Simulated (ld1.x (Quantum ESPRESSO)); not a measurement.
# A PAW potential for Pm, from input to tests

Do these settings give a usable potential? It is generated, then checked for transferability, scattering, ghosts and hardness.

Program: ld1.x (Quantum ESPRESSO) 7.5. Reference atom: PBE, scalar-relativistic, spherical and spin-unpolarised. All values are calculated.

## (1) Starting point

The settings as typed:

- element: promethium (Pm, Z = 61)
- type: PAW
- frozen core: [Kr] 4d10
- valence charge: 15
- reference configuration: 4f5 5s2 5p6 5d0 6s2 6p0
- partial waves: 5s (bound): rcut 2.60, rcutus 3.00 bohr; 6s (bound): rcut 2.60, rcutus 3.00 bohr; 5p (bound): rcut 2.35, rcutus 2.75 bohr; 6p (bound, empty): rcut 2.35, rcutus 2.75 bohr; 5d (bound, empty): rcut 2.85, rcutus 3.95 bohr; 5d channel at 0.2 Ry: rcut 2.85, rcutus 3.95 bohr; 4f (bound): rcut 0.65, rcutus 0.90 bohr; 4f channel at 3.45 Ry: rcut 0.65, rcutus 0.90 bohr
- local potential: all-electron potential smoothed inside 0.90 bohr (lloc = -1)
- core correction: Bessel-smoothed model core inside 0.80 bohr
- augmentation charge: BESSEL, radius 0.50 bohr

An earlier all-electron run gives the scale for the radii.

All-electron outer shells of the reference configuration (PBE, scalar-relativistic, ld1.x):

```json
{"shell": "4p", "level (eV)": "-236.70", "outermost node (bohr)": "0.31", "outermost maximum (bohr)": "0.58"}
{"shell": "4d", "level (eV)": "-122.76", "outermost node (bohr)": "0.29", "outermost maximum (bohr)": "0.60"}
{"shell": "5s", "level (eV)": "-41.87", "outermost node (bohr)": "0.70", "outermost maximum (bohr)": "1.29"}
{"shell": "5p", "level (eV)": "-22.67", "outermost node (bohr)": "0.75", "outermost maximum (bohr)": "1.46"}
{"shell": "6s", "level (eV)": "-3.54", "outermost node (bohr)": "1.74", "outermost maximum (bohr)": "3.72"}
{"shell": "4f", "level (eV)": "-2.15", "outermost node (bohr)": "–", "outermost maximum (bohr)": "0.64"}
{"shell": "5d", "level (eV)": "-1.80", "outermost node (bohr)": "0.86", "outermost maximum (bohr)": "2.20"}
{"shell": "6p", "level (eV)": "-1.22", "outermost node (bohr)": "2.10", "outermost maximum (bohr)": "5.02"}
```

## (2) The generation run

Contents of Pm.in:

```
 &input
   title='Pm', zed=61., rel=1, dft='PBE', iswitch=3,
   config='[Xe] 4f5 5d0 6s2 6p0',
   nld=4, rlderiv=4.30, eminld=-5.0, emaxld=5.0, deld=0.02
 /
 &inputp
   pseudotype=3, lpaw=.true., tm=.true., lloc=-1, rcloc=0.90,
   nlcc=.true., new_core_ps=.true., rcore=0.80,
   which_augfun='BESSEL', rmatch_augfun=0.50,
   file_pseudopw='Pm.UPF', file_wfcaegen='ae.wfc', file_wfcncgen='nc.wfc', file_beta='beta', file_chi='chi', file_wfcusgen='us.wfc'
 /
8
5S  1  0   2.00   0.00  2.60  3.00  0.0
6S  2  0   2.00   0.00  2.60  3.00  0.0
5P  2  1   6.00   0.00  2.35  2.75  0.0
6P  3  1   0.00   0.00  2.35  2.75  0.0
5D  3  2   0.00   0.00  2.85  3.95  0.0
5D  3  2   0.00   0.20  2.85  3.95  0.0
4F  4  3   5.00   0.00  0.65  0.90  0.0
4F  4  3   0.00   3.45  0.65  0.90  0.0
 &test
   configts(1)='4f5 5s2 5p6 5d0 6s2 6p0'
 /
```

Run with:

```
$ ld1.x < Pm.in > Pm.out
```

What the program wrote to Pm.out (without the banner and most projector matrices):

```text
     Program LD1 v.7.5
     --------------------------- All-electron run ----------------------------

     Pm
     scalar relativistic calculation

     atomic number is 61.00
     dft =PBE   lsd =0 sic =0 latt =0  beta=0.20 tr2=1.0E-14
     Exchange-correlation= PBE
                           (   1   4   3   4   0   0   0)
     mesh =1259 r(mesh) = 100.89962 a.u. xmin = -7.00 dx = 0.01250
     1 Ry =  13.60569312 eV, c = 137.03599908

     n l     nl                  e(Ry)          e(Ha)          e(eV)
     1 0     1S 1( 2.00)     -3309.2406     -1654.6203    -45024.5119
     2 0     2S 1( 2.00)      -538.0379      -269.0189     -7320.3782
     2 1     2P 1( 6.00)      -480.4554      -240.2277     -6536.9290
     3 0     3S 1( 2.00)      -117.3281       -58.6640     -1596.3299
     3 1     3P 1( 6.00)       -99.2502       -49.6251     -1350.3677
     4 0     4S 1( 2.00)       -23.3280       -11.6640      -317.3940
     4 1     4P 1( 6.00)       -17.3969        -8.6985      -236.6970
     3 2     3D 1(10.00)       -74.4846       -37.2423     -1013.4152
     5 0     5S 1( 2.00)        -3.0775        -1.5388       -41.8717
     5 1     5P 1( 6.00)        -1.6663        -0.8331       -22.6710
     4 2     4D 1(10.00)        -9.0225        -4.5113      -122.7576
     4 3     4F 1( 5.00)        -0.1582        -0.0791        -2.1523
     5 2     5D 1( 0.00)        -0.1325        -0.0662        -1.8027
     6 0     6S 1( 2.00)        -0.2603        -0.1302        -3.5419
     6 1     6P 1( 0.00)        -0.0897        -0.0448        -1.2198

     final scf error:  4.2E-15 reached in  32 iterations

     Etot =  -20041.139296 Ry,  -10020.569648 Ha, -272673.591101 eV

     Ekin =   21377.325812 Ry,   10688.662906 Ha,  290853.334783 eV
     Encl =  -48731.525912 Ry,  -24365.762956 Ha, -663026.186972 eV
     Eh   =    7770.315099 Ry,    3885.157549 Ha,  105720.522701 eV
     Exc  =    -457.254295 Ry,    -228.627147 Ha,   -6221.261614 eV

     normalization and overlap integrals

     s(1S/1S) =  1.000000  <r> =   0.0232  <r2> =    0.0007  r(max) =   0.0148
     s(2S/2S) =  1.000000  <r> =   0.0990  <r2> =    0.0116  r(max) =   0.0843
     s(2P/2P) =  1.000000  <r> =   0.0871  <r2> =    0.0093  r(max) =   0.0673
     s(3S/3S) =  1.000000  <r> =   0.2605  <r2> =    0.0775  r(max) =   0.2379
     s(3P/3P) =  1.000000  <r> =   0.2588  <r2> =    0.0776  r(max) =   0.2350
     s(4S/4S) =  1.000000  <r> =   0.5929  <r2> =    0.3966  r(max) =   0.5497
     s(4P/4P) =  1.000000  <r> =   0.6278  <r2> =    0.4481  r(max) =   0.5779
     s(3D/3D) =  1.000000  <r> =   0.2362  <r2> =    0.0657  r(max) =   0.1924
     s(5S/5S) =  1.000000  <r> =   1.4405  <r2> =    2.3351  r(max) =   1.2861
     s(5P/5P) =  1.000000  <r> =   1.6938  <r2> =    3.2647  r(max) =   1.4574
     s(4D/4D) =  1.000000  <r> =   0.6882  <r2> =    0.5498  r(max) =   0.6000
     s(4F/4F) =  1.000000  <r> =   1.0687  <r2> =    1.6306  r(max) =   0.6387
     s(5D/5D) =  1.000000  <r> =   3.3295  <r2> =   13.9176  r(max) =   2.2015
     s(6S/6S) =  1.000000  <r> =   4.3769  <r2> =   21.7639  r(max) =   3.7215
     s(6P/6P) =  1.000000  <r> =   6.1009  <r2> =   42.8032  r(max) =   5.0235

     ------------------------ End of All-electron run ------------------------

     --------------------- Generating PAW atomic setup --------------------

      Generating local potential from pseudized AE potential:
      Matching radius rcloc =   0.9000

      Local pseudo, rcloc= 0.895 Estimated cut-off energy=    30.86 Ry

      Computing core charge for nlcc:

       r > 0.81 : true rho core
      Core charge pseudized with two Bessel functions
      Integrated core pseudo-charge :  27.14
      Wfc-us  5S rcutus= 2.972  Estimated cut-off energy=     6.63 Ry
      Wfc-us  6S rcutus= 2.972  Estimated cut-off energy=    13.49 Ry
      Wfc-us  5P rcutus= 2.757  Estimated cut-off energy=    11.29 Ry
      Wfc-us  6P rcutus= 2.757  Estimated cut-off energy=    20.94 Ry
      Wfc-us  5D rcutus= 3.912  Estimated cut-off energy=     7.52 Ry
      Wfc-us  5D rcutus= 3.912  Estimated cut-off energy=    11.60 Ry
      Wfc-us  4F rcutus= 0.895  Estimated cut-off energy=   193.31 Ry
      Wfc-us  4F rcutus= 0.895  Estimated cut-off energy=   212.45 Ry

     Required augmentation: BESSEL   radius:    0.500000
     Suggested rho cutoff for augmentation: 609.47 Ry

     Estimated PAW energy = -568.886066 Ryd

     The PAW screened D coefficients
     5.52967     9.47193     0.00000     0.00000     0.00000     0.00000
     0.00000     0.00000
     9.47193    11.69870     0.00000     0.00000     0.00000     0.00000
     0.00000     0.00000
     0.00000     0.00000     1.51470     1.66137     0.00000     0.00000
     0.00000     0.00000
     0.00000     0.00000     1.66137     1.11128     0.00000     0.00000
     0.00000     0.00000
     0.00000     0.00000     0.00000     0.00000    -0.04128     0.03030
     0.00000     0.00000
     0.00000     0.00000     0.00000     0.00000     0.03030     0.05281
     0.00000     0.00000
     0.00000     0.00000     0.00000     0.00000     0.00000     0.00000
    -2.59778    -1.81405
     0.00000     0.00000     0.00000     0.00000     0.00000     0.00000
    -1.81405    -1.19839

     The PAW descreened D coefficients (US)
    21.65275   -22.02705     0.00000     0.00000     0.00000     0.00000
     0.00000     0.00000
   -22.02705   -27.66219     0.00000     0.00000     0.00000     0.00000
     0.00000     0.00000
     0.00000     0.00000    13.61760    -8.56144     0.00000     0.00000
     0.00000     0.00000
     0.00000     0.00000    -8.56144    -7.62267     0.00000     0.00000
     0.00000     0.00000
     0.00000     0.00000     0.00000     0.00000    18.45311    11.42571
     0.00000     0.00000
     0.00000     0.00000     0.00000     0.00000    11.42571     6.83931
     0.00000     0.00000
     0.00000     0.00000     0.00000     0.00000     0.00000     0.00000
     8.66443     7.51004
     0.00000     0.00000     0.00000     0.00000     0.00000     0.00000
     7.51004     6.71140

     ------------------- End of pseudopotential generation -------------------

     [... the all-electron block is printed once more ...]


     Computing logarithmic derivative in   4.29691
     Computing logarithmic derivative in   4.29691
     Computing the partial wave expansion
     R is outside the sphere for l=    0 j= 0.00
     R is outside the sphere for l=    0 j= 0.00
     R is outside the sphere for l=    1 j= 0.00
     R is outside the sphere for l=    1 j= 0.00
     R is outside the sphere for l=    2 j= 0.00
     R is outside the sphere for l=    2 j= 0.00
     R is outside the sphere for l=    3 j= 0.00
     R is outside the sphere for l=    3 j= 0.00

     ---------------------- Testing the pseudopotential ----------------------

     Pm
     scalar relativistic calculation

     atomic number is 61.00   valence charge is 15.00
     dft = SLA  PW   PBX  PBC   lsd =0 sic =0 latt =0  beta=0.20 tr2=1.0E-14
     mesh =1259 r(mesh) = 100.89962 xmin = -7.00 dx = 0.01250

     n l     nl             e AE (Ry)        e PS (Ry)    De AE-PS (Ry)
     4 3     4F   1( 5.00)       -0.15819       -0.15824        0.00005
     1 0     5S   1( 2.00)       -3.07751       -3.07767        0.00016
     2 1     5P   1( 6.00)       -1.66629       -1.66642        0.00013
     3 2     5D   1( 0.00)       -0.13249       -0.13258        0.00009
     2 0     6S   1( 2.00)       -0.26032       -0.26037        0.00004
     3 1     6P   1( 0.00)       -0.08965       -0.08968        0.00003

     eps = 3.5E-15  iter = 17

     Etot =  -20041.139296 Ry,  -10020.569648 Ha, -272673.591101 eV
     Etotps =  -568.885477 Ry,    -284.442738 Ha,   -7740.081215 eV

     Ekin =     265.844135 Ry,     132.922068 Ha,    3616.993721 eV
     Encl =    -500.970565 Ry,    -250.485283 Ha,   -6816.051778 eV
     Ehrt =     123.494995 Ry,      61.747498 Ha,    1680.235008 eV
     Ecxc =    -457.254041 Ry,    -228.627021 Ha,   -6221.258167 eV
     (Ecc =     -95.724947 Ry,     -47.862473 Ha,   -1302.404247 eV)

     ---------------------- End of pseudopotential test ----------------------
```

Run time: 3.5 s. Hardware: 1 thread of Intel Xeon 6975P-C, shared host. This counts the later configuration tests of the new file too.

Partial waves on a coarse radial grid (AE all-electron, PS pseudo):

| r (bohr) | 6p AE | 6p PS | 4f AE | 4f PS |
| --- | --- | --- | --- | --- |
| 0.198 | -0.0684 | -0.0300 | 0.2860 | 0.0417 |
| 0.395 | 0.0788 | -0.1101 | 0.7903 | 0.4002 |
| 0.593 | 0.0792 | -0.2168 | 0.9755 | 0.8756 |
| 0.790 | -0.0306 | -0.3174 | 0.9401 | 0.9418 |
| 0.988 | -0.1276 | -0.3841 | 0.8300 | 0.8300 |
| 1.185 | -0.1749 | -0.3991 | 0.7111 | 0.7111 |
| 1.383 | -0.1768 | -0.3607 | 0.6022 | 0.6022 |
| 1.580 | -0.1465 | -0.2815 | 0.5086 | 0.5086 |
| 1.778 | -0.0968 | -0.1810 | 0.4292 | 0.4292 |
| 1.975 | -0.0378 | -0.0798 | 0.3634 | 0.3634 |
| 2.173 | 0.0244 | 0.0095 | 0.3086 | 0.3086 |
| 2.370 | 0.0851 | 0.0823 | 0.2636 | 0.2636 |
| 2.568 | 0.1426 | 0.1425 | 0.2261 | 0.2261 |
| 2.765 | 0.1951 | 0.1951 | 0.1952 | 0.1952 |
| 2.963 | 0.2425 | 0.2425 | 0.1694 | 0.1694 |
| 3.160 | 0.2844 | 0.2844 | 0.1479 | 0.1479 |
| 3.358 | 0.3213 | 0.3213 | 0.1298 | 0.1298 |
| 3.555 | 0.3528 | 0.3528 | 0.1146 | 0.1146 |
| 3.753 | 0.3796 | 0.3796 | 0.1016 | 0.1016 |
| 3.950 | 0.4015 | 0.4015 | 0.0904 | 0.0904 |
| 4.148 | 0.4189 | 0.4189 | 0.0806 | 0.0806 |
| 4.345 | 0.4320 | 0.4320 | 0.0721 | 0.0721 |
| 4.542 | 0.4412 | 0.4412 | 0.0647 | 0.0647 |
| 4.740 | 0.4467 | 0.4467 | 0.0581 | 0.0581 |
| 4.938 | 0.4491 | 0.4491 | 0.0522 | 0.0522 |
| 5.135 | 0.4486 | 0.4486 | 0.0470 | 0.0470 |

## (3) Transferability test

Contents of Pm.test.in:

```
 &input
   title='Pm', zed=61., rel=1, dft='PBE', iswitch=2,
   config='[Xe] 4f5 5d0 6s2 6p0'
 /
 &test
   file_pseudo='Pm.UPF', nconf=8,
   configts(1)='4f5 5s2 5p6 5d0 6s2 6p0',
   configts(2)='4f5 5s2 5p6 5d0 6s1 6p0',
   configts(3)='4f5 5s2 5p6 5d0 6s0 6p0',
   configts(4)='4f4 5s2 5p6 5d0 6s0 6p0',
   configts(5)='4f6 5s2 5p6 5d0 6s0 6p0',
   configts(6)='4f4 5s2 5p6 5d0 6s2 6p0',
   configts(7)='4f4 5s2 5p6 5d1 6s2 6p0',
   configts(8)='4f5 5s2 5p6 5d0 6s0 6p1'
 /
```

Run with:

```
$ ld1.x < Pm.test.in > Pm.test.out
```

Pm.test.out, the pseudopotential blocks, each with the warnings that came before it:

```text
     ---------------------- Testing the pseudopotential ----------------------

     Pm
     scalar relativistic calculation

     atomic number is 61.00   valence charge is 15.00
     dft =SLA  PW   PBX  PBC   lsd =0 sic =0 latt =0  beta=0.20 tr2=1.0E-14
     mesh =1259 r(mesh) = 100.89962 xmin = -7.00 dx = 0.01250

     n l     nl             e AE (Ry)        e PS (Ry)    De AE-PS (Ry)
     4 3     4F   1( 5.00)       -0.15819       -0.15824        0.00005
     1 0     5S   1( 2.00)       -3.07751       -3.07767        0.00016
     2 1     5P   1( 6.00)       -1.66629       -1.66642        0.00013
     3 2     5D   1( 0.00)       -0.13249       -0.13258        0.00009
     2 0     6S   1( 2.00)       -0.26032       -0.26037        0.00004
     3 1     6P   1( 0.00)       -0.08965       -0.08968        0.00003

     eps = 3.8E-15  iter = 17

     Etot =  -20041.139296 Ry,  -10020.569648 Ha, -272673.591102 eV
     Etotps =  -568.885477 Ry,    -284.442738 Ha,   -7740.081216 eV

     Ekin =     265.844135 Ry,     132.922068 Ha,    3616.993721 eV
     Encl =    -500.970566 Ry,    -250.485283 Ha,   -6816.051778 eV
     Ehrt =     123.494995 Ry,      61.747498 Ha,    1680.235008 eV
     Ecxc =    -457.254041 Ry,    -228.627021 Ha,   -6221.258167 eV
     (Ecc =     -95.724947 Ry,     -47.862473 Ha,   -1302.404247 eV)

     ---------------------- End of pseudopotential test ----------------------

     Warning: n=3, l=2 expected 0 nodes, found 1
     ---------------------- Testing the pseudopotential ----------------------

     Pm
     [...]
     n l     nl             e AE (Ry)        e PS (Ry)    De AE-PS (Ry)
     4 3     4F   1( 5.00)       -0.59916       -0.59301       -0.00615  !
     1 0     5S   1( 2.00)       -3.52342       -3.52343        0.00000
     2 1     5P   1( 6.00)       -2.11112       -2.11076       -0.00035
     3 2     5D   1( 0.00)       -0.53395       -0.59256        0.05860  !
     2 0     6S   1( 1.00)       -0.61079       -0.61389        0.00310
     3 1     6P   1( 0.00)       -0.38764       -0.38756       -0.00009

     eps = 9.8E-15  iter = 38

     Etot =  -20040.707645 Ry,  -10020.353822 Ha, -272667.718180 eV
     Etotps =  -568.452180 Ry,    -284.226090 Ha,   -7734.185917 eV
     dEtot_ae =       0.431652 Ry
     dEtot_ps =       0.433296 Ry,   Delta E=      -0.001645 Ry

     [...]
     ---------------------- End of pseudopotential test ----------------------

     Warning: n=1, l=0 expected 0 nodes, found 1
     ---------------------- Testing the pseudopotential ----------------------

     Pm
     [...]
     n l     nl             e AE (Ry)        e PS (Ry)    De AE-PS (Ry)
     4 3     4F   1( 5.00)       -1.11651       -1.08878       -0.02773  !
     1 0     5S   1( 2.00)       -4.04600       -4.03220       -0.01380  !
     2 1     5P   1( 6.00)       -2.62929       -2.61923       -0.01006  !
     3 2     5D   1( 0.00)       -0.99993       -0.99702       -0.00291
     2 0     6S   1( 0.00)       -0.99884       -0.99117       -0.00767  !
     3 1     6P   1( 0.00)       -0.71435       -0.70900       -0.00536  !

     eps = 6.8E-15  iter = 26

     Etot =  -20039.903542 Ry,  -10019.951771 Ha, -272656.777801 eV
     Etotps =  -567.646797 Ry,    -283.823398 Ha,   -7723.228118 eV
     dEtot_ae =       1.235755 Ry
     dEtot_ps =       1.238680 Ry,   Delta E=      -0.002925 Ry

     [...]
     ---------------------- End of pseudopotential test ----------------------

     BEWARE! Errors in PS-KS equations
     Warning: n=2, l=0 expected 1 nodes, found 5
     Warning: n=2, l=1 expected 0 nodes, found 1
     Warning: n=3, l=1 expected 1 nodes, found 5
     ---------------------- Testing the pseudopotential ----------------------

     Pm
     [...]
     n l     nl             e AE (Ry)        e PS (Ry)    De AE-PS (Ry)
     4 3     4F   1( 4.00)       -2.32653       -4.23436        1.90784  !
     1 0     5S   1( 2.00)       -5.09144       -5.09144        0.00000
     2 1     5P   1( 6.00)       -3.60435       -1.23815       -2.36620  !
     3 2     5D   1( 0.00)       -1.78589       -1.78589        0.00000
     2 0     6S   1( 0.00)       -1.59068       -1.59068        0.00000
     3 1     6P   1( 0.00)       -1.22427       -1.22427        0.00000

     eps = 7.4E-17  iter = 14

     Etot =  -20038.198647 Ry,  -10019.099323 Ha, -272633.581522 eV
     Etotps =  -465.420370 Ry,    -232.710185 Ha,   -6332.366730 eV
     dEtot_ae =       2.940650 Ry
     dEtot_ps =     103.465106 Ry,   Delta E=    -100.524456 Ry

     [...]
     ---------------------- End of pseudopotential test ----------------------

     BEWARE! Errors in PS-KS equations
     ---------------------- Testing the pseudopotential ----------------------

     Pm
     [...]
     n l     nl             e AE (Ry)        e PS (Ry)    De AE-PS (Ry)
     4 3     4F   1( 6.00)       -0.23252       -0.01373       -0.21879  !
     1 0     5S   1( 2.00)       -3.22336       -2.92579       -0.29757  !
     2 1     5P   1( 6.00)       -1.85144       -0.63625       -1.21519  !
     3 2     5D   1( 0.00)       -0.39225       -0.39225        0.00000
     2 0     6S   1( 0.00)       -0.52305       -0.52305        0.00000
     3 1     6P   1( 0.00)       -0.32756       -0.32756        0.00000

     eps = 4.1E-15  iter = 40

     Etot =  -20040.539892 Ry,  -10020.269946 Ha, -272665.435786 eV
     Etotps =  -440.622567 Ry,    -220.311283 Ha,   -5994.975425 eV
     dEtot_ae =       0.599405 Ry
     dEtot_ps =     128.262910 Ry,   Delta E=    -127.663505 Ry

     [...]
     ---------------------- End of pseudopotential test ----------------------
```

5 tests gave no usable energy difference (4f4 5s2 5p6 5d0 6s0 6p0; 4f6 5s2 5p6 5d0 6s0 6p0; 4f4 5s2 5p6 5d0 6s2 6p0; 4f4 5s2 5p6 5d1 6s2 6p0; others); the test run stopped with "negative rho".

Energies count from the reference configuration 4f5 5s2 5p6 5d0 6s2 6p0; the error is all-electron less pseudo. A star marks tests that logged a warning.

```csv
valence configuration,charge,ΔE all-electron (eV),error AE − PS (meV)
4f5 5s2 5p6 5d0 6s1 6p0 *,+1,5.873,-22
4f5 5s2 5p6 5d0 6s0 6p0 *,+2,16.813,-40
```

## (4) Does it scatter like the atom?

Taken from the files of the generation run. The phase is arctan(r·u′/u) with u = r·R, unwrapped, with energies in Ry. A pole is an energy at which the radial function vanishes at the test radius. The pseudo phase is shifted by a multiple of π to meet the all-electron one at the reference energy. Levels narrower than the energy grid can be missing from the poles. Left out: s, p, where the overlap operator is not positive , so their phases aren't trusted. The last column is the largest difference on the grid between −1 and +1 Ry.

| channel | radius (bohr) | reference (Ry) | poles AE | poles PS | window around the reference with phases within 0.05 rad (Ry) | largest difference near zero (rad) |
| --- | --- | --- | --- | --- | --- | --- |
| d | 4.30 | -0.13 | 0.07, 2.30 | -0.36, 0.07, 2.75 | -0.3 to 0.8 | 3.138 |
| f | 4.30 | -0.16 | -0.14, 1.63, 4.26 | -0.14, 1.63, 4.26 | the whole range | 0.000 |

Phases (rad) along the scan:

| E (Ry) | d AE | d PS | f AE | f PS |
| --- | --- | --- | --- | --- |
| -5.00 | 1.466 | 4.607 | 1.470 | 1.470 |
| -4.48 | 1.460 | 4.601 | 1.464 | 1.464 |
| -3.96 | 1.452 | 4.594 | 1.458 | 1.458 |
| -3.44 | 1.444 | 4.585 | 1.450 | 1.450 |
| -2.92 | 1.433 | 4.574 | 1.441 | 1.441 |
| -2.40 | 1.418 | 4.559 | 1.429 | 1.429 |
| -1.88 | 1.397 | 4.537 | 1.413 | 1.413 |
| -1.36 | 1.363 | 4.503 | 1.391 | 1.391 |
| -0.84 | 1.293 | 4.431 | 1.355 | 1.355 |
| -0.32 | 0.897 | 0.932 | 1.276 | 1.276 |
| 0.20 | -1.689 | -1.689 | -1.995 | -1.995 |
| 0.72 | -2.140 | -2.113 | -3.243 | -3.242 |
| 1.24 | -4.213 | -4.061 | -4.548 | -4.548 |
| 1.76 | -4.600 | -4.541 | -4.750 | -4.750 |
| 2.28 | -4.710 | -4.656 | -4.930 | -4.930 |
| 2.80 | -4.788 | -4.717 | -6.452 | -6.450 |
| 3.32 | -4.903 | -4.766 | -7.669 | -7.669 |
| 3.84 | -5.485 | -4.829 | -7.801 | -7.801 |
| 4.36 | -7.527 | -5.041 | -7.865 | -7.865 |
| 4.88 | -7.737 | -7.668 | -7.924 | -7.924 |

## (5) Cutoff and ghost test in a Bessel basis

This step uses the generator's waves and projectors in a separate script. Basis: spherical Bessel functions vanishing at 20 bohr, q² up to the cutoff; potential fixed at the reference.

No cutoffs are read. The overlap operator is not positive in s, p (lowest eigenvalue -0.787), so the test is not defined there. Ghost test: ghost state, bound below the all-electron valence or empty levels of the same l: d at -4.9 eV (s, p not tested).

## (6) Results

| quantity | value |
| --- | --- |
| cutoffs | not determined |
| bound ghosts | d at -4.91 eV |
| largest test error (AE − PS) | -40 meV, for 4f5 5s2 5p6 5d0 6s0 6p0 (one of 4 tests with a warning) (5 tests unsolved) |
| largest phase difference near zero energy, channels read | 3.138 rad |
| lowest eigenvalue of the overlap (Bessel basis) | -0.787 (p) |

In words: A bound ghost (d) makes it unfit for use: electrons can fall into a state that the atom doesn't have. The overlap operator is not positive definite in s, p, so a plane-wave run would break down once the basis is large enough. The worst unpolarised test, 4f5 5s2 5p6 5d0 6s0 6p0, is off by 40 meV on 16.8 eV; by total energies transferability rates as fair where solved. The test run broke off, so later configurations gave nothing; the verdict rests on few tests. No cutoffs are read. Of the channels read, d scatters worst near zero energy, by up to 3.14 rad. A step near π is an extra or missing state, not a misfit of shape. The pseudo curves have a pole with no partner nearby in the atom's: d at -0.36 Ry. All of this concerns the isolated atom, not yet a solid.
